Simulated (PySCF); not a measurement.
# CCSD(T)/3-21G run of GeSiH5OF (SMILES F[SiH2][O][GeH3])

Aim: the vertical singlet–triplet gap of GeSiH5OF at CCSD(T)/3-21G, from 2 runs. The job is set up through a Python script.

The results are computed with PySCF 2.14.0.

## (1) The molecule

GeSiH5OF: 9 atoms, total charge 0, spin state singlet. SMILES: `F[SiH2][O][GeH3]`. Geometry: relaxed at PBE0-D4/def2-TZVP. This is one conformer, not always the lowest.

Bond lengths: F1–Si2 1.599 Å, Si2–O3 1.614 Å, O3–Ge4 1.783 Å, Si2–H5 1.477 Å, Si2–H6 1.483 Å, Ge4–H7 1.537 Å, Ge4–H8 1.534 Å, Ge4–H9 1.532 Å. Some angles: F1–Si2–O3 110.3°, Si2–O3–Ge4 136.3°, F1–Si2–H5 107.6°, F1–Si2–H6 106.1°, O3–Si2–H5 108.6°, O3–Si2–H6 111.3°, O3–Ge4–H7 108.1°, O3–Ge4–H8 107.5°, O3–Ge4–H9 105.5°, H5–Si2–H6 112.9°.

## (2) A single-point energy at CCSD(T)/3-21G

run.py

```python
from pyscf import gto, cc

system = gto.M(
    atom='''
F       -1.924500      -0.046400       1.418200
Si      -0.758400       0.956700       0.982800
O        0.515000       0.131600       0.432600
Ge       0.859400      -0.930600      -0.956900
H       -0.347000       1.711300       2.184500
H       -1.335800       1.823800      -0.072900
H       -0.063100      -0.517300      -2.115000
H        0.592600      -2.373300      -0.510600
H        2.335800      -0.698300      -1.293800
''',
    verbose=4,
    max_memory=1860,
    basis='3-21g',
)

hf = system.RHF()
hf.conv_tol = 1e-10
hf.kernel()
if not hf.converged:
    hf = hf.newton().run(hf.mo_coeff, hf.mo_occ)

mycc = cc.CCSD(hf, frozen=16)
mycc.kernel()
e_t = mycc.ccsd_t()
etot = mycc.e_tot + e_t
print('E = %.10f Eh' % etot)
```

The run is started by

```sh
OMP_NUM_THREADS=1 python run.py
```

Output:

```text
PySCF version 2.14.0

[INPUT] num. atoms = 9
[INPUT] num. electrons = 68
[INPUT] charge = 0
[INPUT] spin (= nelec alpha-beta = 2S) = 0
[INPUT] symmetry False subgroup None
[INPUT] Mole.unit = angstrom
[INPUT] Symbol           X                Y                Z      unit          X                Y                Z       unit  Magmom
[INPUT]  1 F     -1.924500000000  -0.046400000000   1.418200000000 AA   -3.636777926725  -0.087683292180   2.680009589858 Bohr   0.0
[INPUT]  2 Si    -0.758400000000   0.956700000000   0.982800000000 AA   -1.433168292870   1.807900983371   1.857222835223 Bohr   0.0
[INPUT]  3 O      0.515000000000   0.131600000000   0.432600000000 AA    0.973208954151   0.248687957993   0.817495521487 Bohr   0.0
[INPUT]  4 Ge     0.859400000000  -0.930600000000  -0.956900000000 AA    1.624030631451  -1.758579131520  -1.808278928596 Bohr   0.0
[INPUT]  5 H     -0.347000000000   1.711300000000   2.184500000000 AA   -0.655734965224   3.233888316968   4.128106719112 Bohr   0.0
[INPUT]  6 H     -1.335800000000   1.823800000000  -0.072900000000 AA   -2.524296157194   3.446482505982  -0.137761034481 Bohr   0.0
[INPUT]  7 H     -0.063100000000  -0.517300000000  -2.115000000000 AA   -0.119241718460  -0.977555324238  -3.996770753455 Bohr   0.0
[INPUT]  8 H      0.592600000000  -2.373300000000  -0.510600000000 AA    1.119851701417  -4.484887011430  -0.964894159203 Bohr   0.0
[INPUT]  9 H      2.335800000000  -0.698300000000  -1.293800000000 AA    4.414022281759  -1.319595752784  -2.444927659962 Bohr   0.0

nuclear repulsion = 358.901701322812
number of shells = 37
number of NR pGTOs = 126
number of NR cGTOs = 63
basis = 3-21g
ecp = {}

******** <class 'pyscf.scf.hf.RHF'> ********
method = RHF
initial guess = minao
damping factor = 0
level_shift factor = 0
DIIS = <class 'pyscf.scf.diis.CDIIS'>
diis_start_cycle = 1
diis_space = 8
diis_damp = 0
SCF conv_tol = 1e-10
SCF conv_tol_grad = None
SCF max_cycles = 50
direct_scf = True
direct_scf_tol = 1e-13
Set gradient conv threshold to 1e-05
Initial guess from minao.
init E= -2526.95303736208
  HOMO = -0.382931212703837  LUMO = 0.0179932685981563  gap/eV = 10.90971
cycle= 1 E= -2529.02998519695  delta_E= -2.08  |g|= 0.658  |ddm|= 2.46
  HOMO = -0.391192324526387  LUMO = 0.138685657366662  gap/eV = 14.41871
cycle= 2 E= -2529.09037377341  delta_E= -0.0604  |g|= 0.386  |ddm|= 0.832
  HOMO = -0.452692049739885  LUMO = 0.12978073250498  gap/eV = 15.84989
cycle= 3 E= -2529.11408853124  delta_E= -0.0237  |g|= 0.0414  |ddm|= 0.271
  HOMO = -0.445312722965878  LUMO = 0.135090683756652  gap/eV = 15.79358
cycle= 4 E= -2529.114650419  delta_E= -0.000562  |g|= 0.016  |ddm|= 0.0702
  HOMO = -0.446875145954194  LUMO = 0.135005301404925  gap/eV = 15.83377
cycle= 5 E= -2529.11470129142  delta_E= -5.09e-05  |g|= 0.00273  |ddm|= 0.0147
  HOMO = -0.447012732684997  LUMO = 0.135072465179738  gap/eV = 15.83935
cycle= 6 E= -2529.11470500822  delta_E= -3.72e-06  |g|= 0.000641  |ddm|= 0.00534
  HOMO = -0.446991983377824  LUMO = 0.135077055091939  gap/eV = 15.83891
cycle= 7 E= -2529.11470530629  delta_E= -2.98e-07  |g|= 0.000122  |ddm|= 0.0016
  HOMO = -0.446990089301116  LUMO = 0.135086367414022  gap/eV = 15.83911
cycle= 8 E= -2529.11470531621  delta_E= -9.92e-09  |g|= 1.6e-05  |ddm|= 0.000325
  HOMO = -0.446989851274652  LUMO = 0.135084300764042  gap/eV = 15.83904
cycle= 9 E= -2529.11470531636  delta_E= -1.51e-10  |g|= 3.25e-06  |ddm|= 3.55e-05
  HOMO = -0.446989676512492  LUMO = 0.135084648471435  gap/eV = 15.83905
cycle= 10 E= -2529.11470531637  delta_E= -1.32e-11  |g|= 9.03e-07  |ddm|= 7.48e-06
  HOMO = -0.446989693485153  LUMO = 0.135084613562646  gap/eV = 15.83905
Extra cycle  E= -2529.11470531637  delta_E= 2.73e-12  |g|= 4.2e-07  |ddm|= 1.6e-06
converged SCF energy = -2529.11470531637

******** <class 'pyscf.cc.ccsd.CCSD'> ********
CC2 = 0
CCSD nocc = 18, nmo = 47
frozen orbitals 16
max_cycle = 50
direct = 0
conv_tol = 1e-07
conv_tol_normt = 1e-05
diis_space = 6
diis_start_cycle = 0
diis_start_energy_diff = 1e+09
Init t2, MP2 energy = -2529.45679835909  E_corr(MP2) -0.342093042714514
Init E_corr(CCSD) = -0.342093042714602
cycle = 1  E_corr(CCSD) = -0.350646889889481  dE = -0.00855384717  norm(t1,t2) = 0.0670077
cycle = 2  E_corr(CCSD) = -0.364706120356459  dE = -0.0140592305  norm(t1,t2) = 0.0208846
cycle = 3  E_corr(CCSD) = -0.366349299511325  dE = -0.00164317915  norm(t1,t2) = 0.0104244
cycle = 4  E_corr(CCSD) = -0.368853279232154  dE = -0.00250397972  norm(t1,t2) = 0.00379263
cycle = 5  E_corr(CCSD) = -0.368791014439626  dE = 6.22647925e-05  norm(t1,t2) = 0.000630922
cycle = 6  E_corr(CCSD) = -0.368754498795479  dE = 3.65156441e-05  norm(t1,t2) = 0.000200428
cycle = 7  E_corr(CCSD) = -0.368752885030634  dE = 1.61376484e-06  norm(t1,t2) = 6.21558e-05
cycle = 8  E_corr(CCSD) = -0.368755870984898  dE = -2.98595426e-06  norm(t1,t2) = 1.93749e-05
cycle = 9  E_corr(CCSD) = -0.36875599996755  dE = -1.28982652e-07  norm(t1,t2) = 7.54822e-06
cycle = 10  E_corr(CCSD) = -0.368755894110052  dE = 1.05857498e-07  norm(t1,t2) = 2.11264e-06
cycle = 11  E_corr(CCSD) = -0.368755916752143  dE = -2.26420906e-08  norm(t1,t2) = 7.25859e-07
CCSD converged
E(CCSD) = -2529.483461233124  E_corr = -0.368755916752143
CCSD(T) correction = -0.00689947343346013
E = -2529.4903607066 Eh
```

Run time: 4.8 s. Hardware: 1 thread of AMD EPYC 7R43 (Zen 3), shared host; peak memory 0.19 GiB.

## (3) The triplet, same level

input.xyz

```xyz
9
FGeH5OSi
F     -1.924500    -0.046400     1.418200
Si    -0.758400     0.956700     0.982800
O      0.515000     0.131600     0.432600
Ge     0.859400    -0.930600    -0.956900
H     -0.347000     1.711300     2.184500
H     -1.335800     1.823800    -0.072900
H     -0.063100    -0.517300    -2.115000
H      0.592600    -2.373300    -0.510600
H      2.335800    -0.698300    -1.293800
```

run.py

```python
from pyscf import gto, cc

mol = gto.M(
    atom='input.xyz',
    basis='3-21g',
    charge=0,
    verbose=3,
    spin=2,
    max_memory=1860,
)

mf = mol.UHF()
mf.conv_tol = 1e-10
mf.kernel()
if not mf.converged:
    mf = mf.newton().run(mf.mo_coeff, mf.mo_occ)

mycc = cc.CCSD(mf, frozen=16)
mycc.kernel()
e_t = mycc.ccsd_t()
e_tot = mycc.e_tot + e_t
print('E(%s) = %.9f' % ('CCSD(T)', e_tot))
```

The run is started by

```sh
OMP_NUM_THREADS=1 python run.py
```

Output:

```text
WARN: HOMO 0.0179932685981563 >= LUMO -0.382931212703837

WARN: HOMO -0.0377521708355557 >= LUMO -0.201699917734564

WARN: HOMO -0.0923872422861693 >= LUMO -0.217955188651278

WARN: HOMO -0.0990326316555046 >= LUMO -0.150683257917253

WARN: HOMO -0.108997989988755 >= LUMO -0.117280490790397

converged SCF energy = -2528.84906622563  <S^2> = 2.0086323  2S+1 = 3.0057493
E(UCCSD) = -2529.205297515444  E_corr = -0.3562312898166559
UCCSD(T) correction = -0.00721503167738536
E(CCSD(T)) = -2529.212512547
```

Run time: 33 s. Hardware: 1 thread of AMD EPYC 7R43 (Zen 3), shared host; peak memory 0.33 GiB.

## (4) Results

At CCSD(T)/3-21G, 16 core orbitals frozen:

```
                                                           quantity           value
                                              singlet: total energy  -2529.49036 Eh
                      singlet: dipole moment (Hartree–Fock density)          2.21 D
                       singlet: HOMO energy (Hartree–Fock orbitals)       -12.16 eV
                       singlet: LUMO energy (Hartree–Fock orbitals)         3.68 eV
                     singlet: HOMO–LUMO gap (Hartree–Fock orbitals)        15.84 eV
              singlet: correlation energy (16 core orbitals frozen)      -375.7 mEh
                                            singlet: (T) correction       -6.90 mEh
                                             singlet: T1 diagnostic           0.011
                                              triplet: total energy  -2529.21251 Eh
                      triplet: dipole moment (Hartree–Fock density)          3.49 D
triplet: HOMO energy (Hartree–Fock orbitals) (highest over α and β)        -3.50 eV
 triplet: LUMO energy (Hartree–Fock orbitals) (lowest over α and β)        -1.39 eV
              triplet: correlation energy (16 core orbitals frozen)      -363.4 mEh
                                            triplet: (T) correction       -7.22 mEh
                         triplet: ⟨S²⟩ of the reference determinant           2.009
                                             triplet: T1 diagnostic           0.032
                   vertical energy of the triplet above the singlet        7.561 eV
```

**Reading.** At this shape the triplet lies 7.56 eV (174 kcal/mol) above the singlet. The triples (singlet) make up 1.8 % of the correlation energy. The triples (triplet) make up 2.0 % of the correlation energy.
